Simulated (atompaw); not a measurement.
# W: generating and testing a PAW (atompaw) potential

Do these settings give a usable potential? It is generated, then checked for scattering, ghosts and hardness.

Program: atompaw 4.2.0.5. Reference atom: PBE, scalar-relativistic, spherical and spin-unpolarised. All values are calculated.

**1. The design**

Typed settings, in words:

| Quantity | Value |
| --- | --- |
| element | tungsten (W, Z = 74) |
| type | PAW |
| frozen core | [Kr] 4d10 4f14 5s2 |
| valence charge | 12 |
| reference configuration | 5p6 5d4 6s0 6p0 (charge +2) |
| partial waves | 6s (bound, empty): rc 2.10 bohr; 6s channel at 0.05 Ry: rc 2.10 bohr; 5p (bound): rc 2.25 bohr; 6p (bound, empty): rc 2.05 bohr; 5d (bound): rc 2.40 bohr; 5d channel at -1.15 Ry: rc 2.40 bohr |
| local potential | bessel scheme, radius 1.85 bohr |
| core correction | smooth core density matched at 1.95 bohr |
| augmentation charge | sinc compensation charge, radius 2.25 bohr; PAW radius 2.40 bohr; waves and projectors: custom polynom2 7 10 vanderbiltortho |

The nodes and maxima of the atom's own shells, from an earlier all-electron run, set the scale for the radii.

All-electron outer shells of the reference configuration (PBE, scalar-relativistic, ld1.x):

```tsv
shell	level (eV)	outermost node (bohr)	outermost maximum (bohr)
5p	-59.30	0.57	1.09
4f	-49.29	–	0.43
5d	-19.88	0.63	1.47
6s	-19.28	1.27	2.48
6p	-12.99	1.51	3.11
5f	-4.34	0.90	5.32
```

**2. The generation run**

File W.input:

```
W 74
GGA-PBE scalarrelativistic loggrid 2001 logderivrange -6 5 276
6 6 5 4 0 0
6 0 0
6 1 0
5 2 4
0 0 0
c
c
c
c
c
v
c
c
c
v
v
c
c
v
c
2
2.40 2.25 1.85 1.95
y
0.05
n
n
y
-1.15
n
custom polynom2 7 10 vanderbiltortho sinc
bessel
2.10
2.10
2.25
2.05
2.40
2.40
PWSCFOUT
UPFDX 0.0125d0 UPFXMIN -7.d0 UPFZMESH 74.d0
END
```

The run is started by

```sh
$ atompaw < W.input > W.log
```

What the program wrote to the file W (summary file):

```text
 Completed calculations for W (AE)

 Exchange-correlation type: GGA, Perdew-Burke-Ernzerhof

 Radial integration grid is logarithmic 
 r0 =   9.2376146E-05 h =   6.8358348E-03   n =      2001 rmax =   8.0000000E+01

 Scalar relativistic calculation

 AEatom converged in  39 iterations
   nz     =  74.00
   delta  =       5.686087216455E-17

 All Electron Orbital energies:         
  n  l      occupancy      energy
  1  0      2.0000000E+00 -5.1092254E+03
  2  0      2.0000000E+00 -8.8280802E+02
  3  0      2.0000000E+00 -2.0422769E+02
  4  0      2.0000000E+00 -4.3071674E+01
  5  0      2.0000000E+00 -6.9935906E+00
  6  0      0.0000000E+00 -1.4173780E+00
  2  1      6.0000000E+00 -7.7212067E+02
  3  1      6.0000000E+00 -1.7145476E+02
  4  1      6.0000000E+00 -3.2323623E+01
  5  1      6.0000000E+00 -4.3584464E+00
  6  1      0.0000000E+00 -9.5507553E-01
  3  2      1.0000000E+01 -1.3378747E+02
  4  2      1.0000000E+01 -1.8707129E+01
  5  2      4.0000000E+00 -1.4612502E+00
  4  3      1.4000000E+01 -3.6228693E+00

 Total energy
   Total                    :   -32283.22212751761617

 ---
 Completed calculations for W (SC)

 Exchange-correlation type: GGA, Perdew-Burke-Ernzerhof

 Radial integration grid is logarithmic 
 r0 =   9.2376146E-05 h =   6.8358348E-03   n =      2001 rmax =   8.0000000E+01

 Scalar relativistic calculation

 SCatom converged in   4 iterations
   nz     =  74.00
   delta  =       3.653585795099E-15

 Valence Electron Orbital energies:         
  n  l      occupancy      energy
   6  0      0.0000000E+00 -1.4173780E+00
   5  1      6.0000000E+00 -4.3584464E+00
   6  1      0.0000000E+00 -9.5507553E-01
   5  2      4.0000000E+00 -1.4612502E+00

 Total energy
   Total                    :   -32283.22212754763677
   Valence                  :     -717.83046635224468

 PAW parameters: 
       lmax =            2
         rc =    2.4158281401668655     
        irc =         1489
   rc_shape =    2.2561979879152894     
    rc_vloc =    1.8504574978818693     
    rc_core =    1.9544762204653581     
   Vloc: truncated form - Vps(r)=A.sin(qr)/r for r<rc
   Projector type: improved polynomial pseudization + Vanderbilt ortho.
   Sinc^2 compensation charge shape zeroed at   2.2562E+00

 Number of basis functions     6
 No.   n  nodes  l      Energy         Cp coeff         Occ
  1    6    5    0   -0.1417378E+01  0.5187578E+03  0.0000000E+00
  2  999    6    0    0.5000000E-01  0.4104109E+02  0.0000000E+00
  3    5    3    1   -0.4358446E+01 -0.1058204E+01  0.6000000E+01
  4    6    4    1   -0.9550755E+00 -0.1271159E+02  0.0000000E+00
  5    5    2    2   -0.1461250E+01 -0.3498592E+03  0.4000000E+01
  6  999    3    2   -0.1150000E+01 -0.4083075E+02  0.0000000E+00

 Eigenvalues of overlap operator (in the basis of projectors):
    1        4.02859376E-01
    2        1.08058628E+00
    3        4.92018547E+00
    4        2.61870501E+01
    5        1.14752091E+02
    6        6.82611392E+03

 Orbital leakage outside PAW augmentation regions
   orb  is_core?  %out_of_sphere
   1 0    T           0.00
   2 0    T           0.00
   3 0    T           0.00
   4 0    T           0.00
   5 0    T           0.24
   6 0    F          64.47
   2 1    T           0.00
   3 1    T           0.00
   4 1    T           0.00
   5 1    F           1.51
   6 1    F          85.09
   3 2    T           0.00
   4 2    T           0.00
   5 2    F          21.04
   4 3    T           0.06

 Summary of PAW energies
   Total valence energy     :   -717.83048994445710
   Smooth energy            :     19.83799804439898
   One center               :   -737.66848798885610
   Smooth kinetic           :     12.73649738400726
   Vloc energy              :      0.97876033309313
   Smooth exch-corr         :     -5.06292803119225
   One-center xc            :   -639.52998806840355
```

Wall time 28 s (1 thread, shared host).

All-electron and pseudo partial waves u(r) = r·R(r), from the program's wave files:

```
r (bohr)    5p AE   5p PS
   0.092   0.1176  0.0065
   0.185   0.2610  0.0261
   0.277  -0.2820  0.0576
   0.369  -0.5391  0.1000
   0.462  -0.4010  0.1522
   0.554  -0.0692  0.2111
   0.646   0.2908  0.2746
   0.738   0.5955  0.3401
   0.831   0.8191  0.4054
   0.923   0.9576  0.4660
   1.015   1.0267  0.5199
   1.108   1.0419  0.5650
   1.200   1.0179  0.5984
   1.292   0.9680  0.6192
   1.385   0.9014  0.6270
   1.477   0.8269  0.6219
   1.569   0.7495  0.6048
   1.662   0.6718  0.5770
   1.754   0.5981  0.5411
   1.846   0.5290  0.4987
   1.938   0.4653  0.4520
   2.031   0.4068  0.4027
   2.123   0.3548  0.3541
   2.215   0.3083  0.3083
   2.308   0.2667  0.2667
   2.400   0.2305  0.2305
```

**3. Scattering by logarithmic derivatives**

Taken from the files of the generation run. The phase is arctan(r·u′/u) with u = r·R, unwrapped, with energies in Ry. A pole is an energy at which the radial function vanishes at the test radius. The pseudo phase is shifted by a multiple of π to meet the all-electron one at the reference energy. Levels narrower than the energy grid can be missing from the poles. The last column is the largest difference on the grid between −1 and +1 Ry.

| channel | radius (bohr) | reference (Ry) | poles AE | poles PS | window around the reference with phases within 0.05 rad (Ry) | largest difference near zero (rad) |
| --- | --- | --- | --- | --- | --- | --- |
| s | 2.42 | -1.42 | 2.05 | 2.05 | the whole range | 0.000 |
| p | 2.42 | -0.96 | -4.19, 4.04 | -4.19, 3.98 | the whole range | 0.002 |
| d | 2.42 | -1.46 | -0.63 | -0.63 | below 2.0 | 0.004 |

Phases (rad) along the scan:

| E (Ry) | d AE | d PS | p AE | p PS |
| --- | --- | --- | --- | --- |
| -6.00 | 1.375 | 1.376 | 1.340 | 1.340 |
| -5.52 | 1.364 | 1.364 | 1.308 | 1.308 |
| -5.04 | 1.349 | 1.350 | 1.235 | 1.235 |
| -4.56 | 1.331 | 1.331 | 0.491 | 0.491 |
| -4.08 | 1.306 | 1.307 | -1.633 | -1.633 |
| -3.60 | 1.272 | 1.272 | -1.743 | -1.743 |
| -3.12 | 1.219 | 1.219 | -1.796 | -1.796 |
| -2.64 | 1.119 | 1.119 | -1.842 | -1.842 |
| -2.16 | 0.856 | 0.856 | -1.895 | -1.896 |
| -1.68 | -0.318 | -0.318 | -1.969 | -1.969 |
| -1.20 | -1.314 | -1.314 | -2.083 | -2.083 |
| -0.72 | -1.547 | -1.547 | -2.294 | -2.294 |
| -0.24 | -1.653 | -1.653 | -2.746 | -2.746 |
| 0.24 | -1.729 | -1.728 | -3.527 | -3.528 |
| 0.72 | -1.801 | -1.799 | -4.088 | -4.090 |
| 1.20 | -1.890 | -1.883 | -4.347 | -4.348 |
| 1.68 | -2.026 | -2.007 | -4.480 | -4.481 |
| 2.16 | -2.291 | -2.227 | -4.560 | -4.562 |
| 2.64 | -2.909 | -2.701 | -4.615 | -4.617 |
| 3.12 | -3.772 | -3.503 | -4.655 | -4.657 |
| 3.60 | -4.210 | -4.053 | -4.687 | -4.690 |
| 4.08 | -4.401 | -4.303 | -4.715 | -4.718 |
| 4.56 | -4.504 | -4.431 | -4.739 | -4.743 |

**4. Plane-wave convergence, by spherical Bessel functions**

A separate test, outside the generator: the pseudo-atom's Hamiltonian at the reference potential is diagonalised in spherical Bessel functions j_l(qr) that vanish at 20 bohr, with q² up to the cutoff.

All-electron valence levels (Ry): 6s -1.4174, 5p -4.3584, 6p -0.9551, 5d -1.4613. The lowest levels of each channel (Ry) by cutoff; the last column sums, over occupied levels, occupation times the distance from the level at 400 Ry. A positive value at high cutoff is not a bound level.

| cutoff (Ry) | s #1 | s #2 | p #1 | p #2 | d #1 | f #1 | Σ f·Δε (mRy) |
| --- | --- | --- | --- | --- | --- | --- | --- |
| 8 | -6.2132 | -1.4078 | -4.3091 | -0.8998 | -1.4331 | -0.3177 | 408.7 |
| 15 | -6.6619 | -1.4170 | -4.3557 | -0.9528 | -1.4456 | -0.3188 | 79.4 |
| 25 | -6.6869 | -1.4174 | -4.3583 | -0.9551 | -1.4596 | -0.3188 | 7.4 |
| 35 | -6.6984 | -1.4174 | -4.3584 | -0.9551 | -1.4606 | -0.3188 | 3.1 |
| 50 | -6.7032 | -1.4174 | -4.3584 | -0.9551 | -1.4611 | -0.3188 | 1.1 |
| 55 | -6.7036 | -1.4174 | -4.3584 | -0.9551 | -1.4611 | -0.3188 | 0.7 |
| 70 | -6.7041 | -1.4174 | -4.3584 | -0.9551 | -1.4612 | -0.3188 | 0.4 |
| 400 | -6.7050 | -1.4174 | -4.3585 | -0.9551 | -1.4612 | -0.3188 | 0.0 |

The sum stays within 10 mRy from 25 Ry and within 1 mRy from 55 Ry. The sum leaves out empty levels, which can need more. Ghost test: ghost state, bound below the all-electron valence or empty levels of the same l: s at -91.2 eV.

**5. Outcome**

| quantity | value |
| --- | --- |
| cutoffs for 10 and 1 mRy, occupied levels | 25 Ry and 55 Ry |
| bound ghosts | s at -91.23 eV |
| largest phase difference near zero energy, channels read | 0.004 rad |
| lowest eigenvalue of the overlap (Bessel basis) | 0.391 (s) |
| share of valence orbitals outside the PAW sphere | 6s 64 %, 5p 2 %, 6p 85 %, 5d 21 % |
| UPF file | written |

**Reading.** It has a bound ghost (s), a state that the atom doesn't have, and that rules the file out. Close by lies the frozen 5s level (-95.2 eV). By its cutoff, 25 Ry for the looser tolerance, it is soft on the atom at that tolerance. The slowest occupied level is 5d: taken alone it needs 35 Ry to come within 1 mRy, against 21 Ry for 5p. Near zero energy the phases of the channels with partial waves agree within 0.004 rad. These are tests on the free atom; a crystal test is still owed.
